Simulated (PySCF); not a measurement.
# B2H6NP: core binding energies at several levels of theory, part 3 of 3

PySCF 2.14.0. Atoms count from 0. Earlier steps stand in the parts before.

## 9. Core-electron binding energies: SCAN, X2C

Job settings and geometry (Å):

```
{"job": {"kind": "xps", "basis": "def2-TZVP"}, "charge": 0, "multiplicity": 1}
B      1.976754    -0.133141     0.051358
P      0.504966    -0.956729     0.732515
B     -1.230287    -0.255007     0.425469
N     -1.431454     1.102722     0.213959
H      2.997728    -0.748023    -0.128922
H      1.928867     1.063984    -0.113486
H      0.507979    -2.361870     0.609669
H     -2.168969    -1.013989     0.459807
H     -2.352741     1.497850     0.080466
H     -0.682499     1.782396     0.168846
```

Method: delta-SCF UKS SCAN, def2-TZVP on the ionised atom, pcseg-1 elsewhere, spin-free X2C.

The log of the run:

```text
ground state, core basis on atom 0 (B), 107 functions
  cycle   1  E = -450.10754453  |g| = 4.00e-01
  cycle   2  E = -450.07250917  |g| = 5.46e-01
  cycle   3  E = -450.14954984  |g| = 1.04e-01
  cycle   4  E = -450.15297353  |g| = 2.06e-02
  cycle   5  E = -450.15308701  |g| = 9.64e-03
  cycle   6  E = -450.15311501  |g| = 4.43e-03
  cycle   7  E = -450.15312382  |g| = 1.03e-03
  cycle   8  E = -450.15312367  |g| = 2.12e-04
  E(ground) = -450.18108193 Eh
hole in B 1s of atom 0
  cycle   1  E = -442.54435412  |g| = 1.13e+00
  cycle   2  E = -440.96382586  |g| = 1.72e+00
  cycle   3  E = -442.66658763  |g| = 6.60e-01
  cycle   4  E = -442.94131269  |g| = 2.23e-01
  cycle   5  E = -442.96707635  |g| = 7.16e-02
  cycle   6  E = -442.97144420  |g| = 3.62e-02
  cycle   7  E = -442.97328109  |g| = 2.39e-02
  cycle   8  E = -442.97463258  |g| = 1.78e-02
  cycle   9  E = -442.97577065  |g| = 1.79e-02
  cycle  10  E = -442.97621263  |g| = 4.04e-03
  cycle  11  E = -442.97622502  |g| = 1.97e-03
  cycle  12  E = -442.97622973  |g| = 6.11e-04
  cycle  13  E = -442.97623025  |g| = 1.96e-04
  E(ion) = -443.00569428 Eh   <S^2> = 1.1778   hole on atom = 1.000   binding energy = 195.252 eV
ground state, core basis on atom 1 (P), 109 functions
  cycle   1  E = -450.17861275  |g| = 2.78e-02
  cycle   2  E = -450.17841632  |g| = 3.66e-02
  cycle   3  E = -450.17887093  |g| = 4.67e-03
  cycle   4  E = -450.17887511  |g| = 3.30e-03
  cycle   5  E = -450.17887880  |g| = 4.92e-04
  E(ground) = -450.17651084 Eh
hole in P 1s of atom 1
  cycle   1  E = -370.01649836  |g| = 3.20e+00
  cycle   2  E = -370.13900426  |g| = 1.74e+00
  cycle   3  E = -370.54989956  |g| = 8.62e-01
  cycle   4  E = -371.00014723  |g| = 2.67e-01
  cycle   5  E = -371.03252616  |g| = 1.46e-01
  cycle   6  E = -371.04427089  |g| = 2.84e-02
  cycle   7  E = -371.04460473  |g| = 1.32e-02
  cycle   8  E = -371.04471632  |g| = 2.59e-03
  cycle   9  E = -371.04472001  |g| = 8.41e-04
  cycle  10  E = -371.04472015  |g| = 2.66e-04
  E(ion) = -371.04284234 Eh   <S^2> = 0.7516   hole on atom = 1.000   binding energy = 2153.337 eV
hole in P 2p of atom 1
  cycle   1  E = -444.76202456  |g| = 1.33e+00
  cycle   2  E = -444.58110381  |g| = 1.14e+00
  cycle   3  E = -445.05216980  |g| = 3.90e-01
  cycle   4  E = -445.13317281  |g| = 1.72e-01
  cycle   5  E = -445.14669835  |g| = 5.37e-02
  cycle   6  E = -445.14834187  |g| = 1.18e-02
  cycle   7  E = -445.14840918  |g| = 6.24e-03
  cycle   8  E = -445.14843663  |g| = 1.89e-03
  cycle   9  E = -445.14843810  |g| = 7.47e-04
  cycle  10  E = -445.14843892  |g| = 3.20e-04
  E(ion) = -445.15884400 Eh   <S^2> = 0.7538   hole on atom = 1.002   binding energy = 136.538 eV
  2p3/2 = 136.196 eV   2p1/2 = 137.066 eV
ground state, core basis on atom 2 (B), 107 functions
  cycle   1  E = -450.15517641  |g| = 4.64e-02
  cycle   2  E = -450.15370960  |g| = 7.37e-02
  cycle   3  E = -450.15573236  |g| = 1.26e-02
  cycle   4  E = -450.15579651  |g| = 3.45e-03
  cycle   5  E = -450.15580267  |g| = 3.71e-04
  E(ground) = -450.18339922 Eh
hole in B 1s of atom 2
  cycle   1  E = -442.53635313  |g| = 1.15e+00
  cycle   2  E = -441.09376020  |g| = 1.65e+00
  cycle   3  E = -442.68843312  |g| = 5.78e-01
  cycle   4  E = -442.87911782  |g| = 3.43e-01
  cycle   5  E = -442.93569669  |g| = 1.40e-01
  cycle   6  E = -442.94492371  |g| = 3.64e-02
  cycle   7  E = -442.94592217  |g| = 1.11e-02
  cycle   8  E = -442.94608160  |g| = 6.82e-03
  cycle   9  E = -442.94617797  |g| = 4.73e-03
  cycle  10  E = -442.94623529  |g| = 2.50e-03
  cycle  11  E = -442.94624791  |g| = 7.55e-04
  cycle  12  E = -442.94624842  |g| = 5.32e-04
  cycle  13  E = -442.94624881  |g| = 2.11e-04
  E(ion) = -442.97568594 Eh   <S^2> = 0.8113   hole on atom = 1.000   binding energy = 196.132 eV
ground state, core basis on atom 3 (N), 107 functions
  cycle   1  E = -450.17225698  |g| = 1.31e-02
  cycle   2  E = -450.17222526  |g| = 1.42e-02
  cycle   3  E = -450.17227687  |g| = 4.83e-03
  cycle   4  E = -450.17228346  |g| = 1.47e-03
  cycle   5  E = -450.17228408  |g| = 1.42e-04
  E(ground) = -450.19722519 Eh
hole in N 1s of atom 3
  cycle   1  E = -434.57356600  |g| = 1.80e+00
  cycle   2  E = -433.77769101  |g| = 1.91e+00
  cycle   3  E = -435.08718262  |g| = 5.15e-01
  cycle   4  E = -435.13404002  |g| = 3.92e-01
  cycle   5  E = -435.25276376  |g| = 6.17e-02
  cycle   6  E = -435.25542671  |g| = 1.31e-02
  cycle   7  E = -435.25552677  |g| = 7.69e-03
  cycle   8  E = -435.25557219  |g| = 1.59e-03
  cycle   9  E = -435.25557562  |g| = 5.82e-04
  cycle  10  E = -435.25557556  |g| = 2.32e-04
  E(ion) = -435.27952479 Eh   <S^2> = 0.7630   hole on atom = 1.000   binding energy = 405.931 eV
```

Wall time 22 s (1 thread of Arm Neoverse V1, shared host); peak memory 0.47 GiB.

The holes in one table. −ε is the ground-state orbital energy:

```csv
hole,stands for,environment,ΔSCF (eV; 2p as the shell's mean),−ε (eV),⟨S²⟩
B1s on B0,B0,"boron bonded to P, 2 H",195.25 (doubtful),180.1,1.178
P1s on P1,P1,"phosphorus bonded to 2 B, H",2153.34,2093.4,0.752
P2p on P1,P1,"phosphorus bonded to 2 B, H",136.49,125.5,0.754
B1s on B2,B2,"boron bonded to N, P, H",196.13,180.4,0.811
N1s on N3,N3,"nitrogen bonded to B, 2 H",405.93,386.3,0.763
```

Doubtful: the ion did not converge, its hole moved, or its ⟨S²⟩ is well above 0.75.

With the spin-orbit splitting: P1 2p3/2 136.20, 2p1/2 137.07 eV. The table gives each 2p level as the mean over the whole 2p shell (two parts 2p3/2, one part 2p1/2), which differs a little from the single hole in the log.

## 10. Core holes by ΔSCF: SCAN, non-relativistic

Same as in step 9 but for these lines:

```diff
@@ -1,2 +1,2 @@
-{"job": {"kind": "xps", "basis": "def2-TZVP"}, "charge": 0, "multiplicity": 1}
+{"job": {"kind": "xps", "x2c": false}, "charge": 0, "multiplicity": 1}
 B      1.976754    -0.133141     0.051358
```

With the program's defaults for keys left out, this is: delta-SCF UKS SCAN, pcX-2 on the ionised atom, pcseg-1 elsewhere, non-relativistic.

The log of the run:

```text
ground state, core basis on atom 0 (B), 121 functions
  cycle   1  E = -449.32767593  |g| = 3.97e-01
  cycle   2  E = -449.29288100  |g| = 5.42e-01
  cycle   3  E = -449.36905109  |g| = 1.03e-01
  cycle   4  E = -449.37239938  |g| = 2.12e-02
  cycle   5  E = -449.37252228  |g| = 8.50e-03
  cycle   6  E = -449.37254476  |g| = 4.50e-03
  cycle   7  E = -449.37255119  |g| = 1.43e-03
  cycle   8  E = -449.37255066  |g| = 2.44e-04
  E(ground) = -449.40124987 Eh
hole in B 1s of atom 0
  cycle   1  E = -441.76530113  |g| = 1.16e+00
  cycle   2  E = -440.08944147  |g| = 1.91e+00
  cycle   3  E = -441.99103842  |g| = 5.74e-01
  cycle   4  E = -442.13297138  |g| = 3.54e-01
  cycle   5  E = -442.20184105  |g| = 9.32e-02
  cycle   6  E = -442.20778555  |g| = 4.52e-02
  cycle   7  E = -442.20977305  |g| = 3.74e-02
  cycle   8  E = -442.21120509  |g| = 1.93e-02
  cycle   9  E = -442.21248808  |g| = 1.53e-02
  cycle  10  E = -442.21292043  |g| = 4.76e-03
  cycle  11  E = -442.21293742  |g| = 1.68e-03
  cycle  12  E = -442.21294063  |g| = 6.11e-04
  cycle  13  E = -442.21294020  |g| = 1.87e-04
  E(ion) = -442.24233995 Eh   <S^2> = 1.2015   hole on atom = 1.000   binding energy = 194.804 eV
ground state, core basis on atom 1 (P), 132 functions
  cycle   1  E = -449.41115140  |g| = 4.84e-02
  cycle   2  E = -449.41094259  |g| = 4.85e-02
  cycle   3  E = -449.41142149  |g| = 9.76e-03
  cycle   4  E = -449.41144544  |g| = 5.22e-03
  cycle   5  E = -449.41145339  |g| = 1.27e-03
  cycle   6  E = -449.41145513  |g| = 2.94e-04
  E(ground) = -449.40929690 Eh
hole in P 1s of atom 1
  cycle   1  E = -369.49326005  |g| = 4.68e+00
  cycle   2  E = -369.67783427  |g| = 2.15e+00
  cycle   3  E = -369.95347489  |g| = 1.04e+00
  cycle   4  E = -370.53537873  |g| = 4.13e-01
  cycle   5  E = -370.62247890  |g| = 1.91e-01
  cycle   6  E = -370.63995973  |g| = 5.93e-02
  cycle   7  E = -370.64126140  |g| = 2.63e-02
  cycle   8  E = -370.64166644  |g| = 5.03e-03
  cycle   9  E = -370.64167673  |g| = 1.84e-03
  cycle  10  E = -370.64167928  |g| = 2.94e-04
  E(ion) = -370.63875301 Eh   <S^2> = 0.7518   hole on atom = 1.000   binding energy = 2143.456 eV
hole in P 2p of atom 1
  cycle   1  E = -443.99979900  |g| = 1.38e+00
  cycle   2  E = -443.83602769  |g| = 1.22e+00
  cycle   3  E = -444.31676862  |g| = 3.53e-01
  cycle   4  E = -444.37506746  |g| = 1.86e-01
  cycle   5  E = -444.39037845  |g| = 6.22e-02
  cycle   6  E = -444.39239832  |g| = 1.54e-02
  cycle   7  E = -444.39249678  |g| = 8.82e-03
  cycle   8  E = -444.39254636  |g| = 1.77e-03
  cycle   9  E = -444.39254916  |g| = 9.19e-04
  cycle  10  E = -444.39254948  |g| = 3.14e-04
  E(ion) = -444.40207119 Eh   <S^2> = 0.7540   hole on atom = 1.002   binding energy = 136.254 eV
  2p3/2 = 135.912 eV   2p1/2 = 136.788 eV
ground state, core basis on atom 2 (B), 121 functions
  cycle   1  E = -449.37435978  |g| = 5.19e-02
  cycle   2  E = -449.37313101  |g| = 6.85e-02
  cycle   3  E = -449.37477173  |g| = 1.82e-02
  cycle   4  E = -449.37489496  |g| = 6.19e-03
  cycle   5  E = -449.37491039  |g| = 4.90e-04
  E(ground) = -449.40321473 Eh
hole in B 1s of atom 2
  cycle   1  E = -441.75644083  |g| = 1.17e+00
  cycle   2  E = -440.21105127  |g| = 1.83e+00
  cycle   3  E = -441.96966823  |g| = 5.25e-01
  cycle   4  E = -442.05830071  |g| = 4.44e-01
  cycle   5  E = -442.17564599  |g| = 9.54e-02
  cycle   6  E = -442.17889877  |g| = 4.67e-02
  cycle   7  E = -442.18046220  |g| = 1.05e-02
  cycle   8  E = -442.18058959  |g| = 6.61e-03
  cycle   9  E = -442.18065515  |g| = 4.04e-03
  cycle  10  E = -442.18069203  |g| = 2.10e-03
  cycle  11  E = -442.18069966  |g| = 6.67e-04
  cycle  12  E = -442.18070072  |g| = 4.80e-04
  E(ion) = -442.20991792 Eh   <S^2> = 0.8198   hole on atom = 1.000   binding energy = 195.740 eV
ground state, core basis on atom 3 (N), 121 functions
  cycle   1  E = -449.39329817  |g| = 4.49e-02
  cycle   2  E = -449.39326355  |g| = 1.56e-02
  cycle   3  E = -449.39320741  |g| = 2.01e-02
  cycle   4  E = -449.39333329  |g| = 2.51e-03
  cycle   5  E = -449.39333332  |g| = 2.81e-04
  E(ground) = -449.41817352 Eh
hole in N 1s of atom 3
  cycle   1  E = -433.79980784  |g| = 1.85e+00
  cycle   2  E = -432.96259883  |g| = 2.10e+00
  cycle   3  E = -434.36294996  |g| = 4.67e-01
  cycle   4  E = -434.35459325  |g| = 4.30e-01
  cycle   5  E = -434.49967012  |g| = 5.56e-02
  cycle   6  E = -434.50189428  |g| = 1.05e-02
  cycle   7  E = -434.50196304  |g| = 5.22e-03
  cycle   8  E = -434.50198203  |g| = 2.02e-03
  cycle   9  E = -434.50198726  |g| = 6.60e-04
  cycle  10  E = -434.50198693  |g| = 2.38e-04
  E(ion) = -434.52594285 Eh   <S^2> = 0.7640   hole on atom = 1.000   binding energy = 405.238 eV
```

It took 22 s on 1 thread of Arm Neoverse V1, shared host; peak memory 0.47 GiB.

Binding energies by hole, beside the orbital energy of the ground state; the difference holds orbital relaxation and, for a density functional, its self-interaction error:

```csv
hole,stands for,environment,ΔSCF (eV; 2p as the shell's mean),−ε (eV),⟨S²⟩
B1s on B0,B0,"boron bonded to P, 2 H",194.80 (doubtful),180.1,1.202
P1s on P1,P1,"phosphorus bonded to 2 B, H",2143.46,2086.7,0.752
P2p on P1,P1,"phosphorus bonded to 2 B, H",136.20,125.4,0.754
B1s on B2,B2,"boron bonded to N, P, H",195.74,180.4,0.820
N1s on N3,N3,"nitrogen bonded to B, 2 H",405.24,386.2,0.764
```

Doubtful: the ion did not converge, its hole moved, or its ⟨S²⟩ is well above 0.75.

With the spin-orbit splitting: P1 2p3/2 135.91, 2p1/2 136.79 eV. The table gives each 2p level as the mean over the whole 2p shell (two parts 2p3/2, one part 2p1/2), which differs a little from the single hole in the log.

## 11. Outcome

The summary covers parts 1 to 3.

| quantity | value |
| --- | --- |
| point group | C1 |
| rotational constants (main isotopes) | 11.88, 3.60, 2.81 GHz |
| P1s binding energies, SCAN/pcX-2 | P1 2149.30 eV |
| P2p binding energies, SCAN/pcX-2 | P1 136.16 eV |
| B1s binding energies, SCAN/pcX-2 (standing for 1 of 2 atoms) | B2 195.79 eV |
| N1s binding energies, SCAN/pcX-2 | N3 405.45 eV |
| P1s binding energies, B3LYP/pcX-2 | P1 2147.52 eV |
| P2p binding energies, B3LYP/pcX-2 | P1 135.97 eV |
| B1s binding energies, B3LYP/pcX-2 (standing for 1 of 2 atoms) | B2 196.06 eV |
| N1s binding energies, B3LYP/pcX-2 | N3 405.37 eV |
| P1s binding energies, PBE0/pcX-2 | P1 2146.83 eV |
| P2p binding energies, PBE0/pcX-2 | P1 135.76 eV |
| B1s binding energies, PBE0/pcX-2 (standing for 1 of 2 atoms) | B2 195.44 eV |
| N1s binding energies, PBE0/pcX-2 | N3 404.89 eV |
| P1s binding energies, PBE/pcX-2 | P1 2145.66 eV |
| P2p binding energies, PBE/pcX-2 | P1 135.47 eV |
| B1s binding energies, PBE/pcX-2 (standing for 1 of 2 atoms) | B2 194.95 eV |
| N1s binding energies, PBE/pcX-2 | N3 404.59 eV |
| B1s binding energies, HF/pcX-2 (standing for 1 of 2 atoms) | B0 195.49 eV |
| P1s binding energies, HF/pcX-2 | P1 2149.93 eV |
| P2p binding energies, HF/pcX-2 | P1 135.40 eV |
| N1s binding energies, HF/pcX-2 | N3 404.98 eV |
| P1s binding energies, SCAN/pcX-1 | P1 2149.36 eV |
| P2p binding energies, SCAN/pcX-1 | P1 136.31 eV |
| B1s binding energies, SCAN/pcX-1 (standing for 1 of 2 atoms) | B2 195.79 eV |
| N1s binding energies, SCAN/pcX-1 | N3 405.47 eV |
| P1s binding energies, SCAN/def2-TZVP | P1 2153.34 eV |
| P2p binding energies, SCAN/def2-TZVP | P1 136.49 eV |
| B1s binding energies, SCAN/def2-TZVP (standing for 1 of 2 atoms) | B2 196.13 eV |
| N1s binding energies, SCAN/def2-TZVP | N3 405.93 eV |
| P1s binding energies, SCAN/pcX-2, non-relativistic | P1 2143.46 eV |
| P2p binding energies, SCAN/pcX-2, non-relativistic | P1 136.20 eV |
| B1s binding energies, SCAN/pcX-2, non-relativistic (standing for 1 of 2 atoms) | B2 195.74 eV |
| N1s binding energies, SCAN/pcX-2, non-relativistic | N3 405.24 eV |

**Reading.** Single values in the summary come from the first sound run of each kind (SCAN/pcX-2), which need not be the best level. The start of the PBE0/def2-SVP relaxation was shaken at random by about 0.01 Å, so part of the energy gained, and of the first lengths quoted, undoes that. Over 10 steps the energy fell by 0.227 eV; of the close pairs, B2–H7 changed most, 1.138 to 1.208 Å.
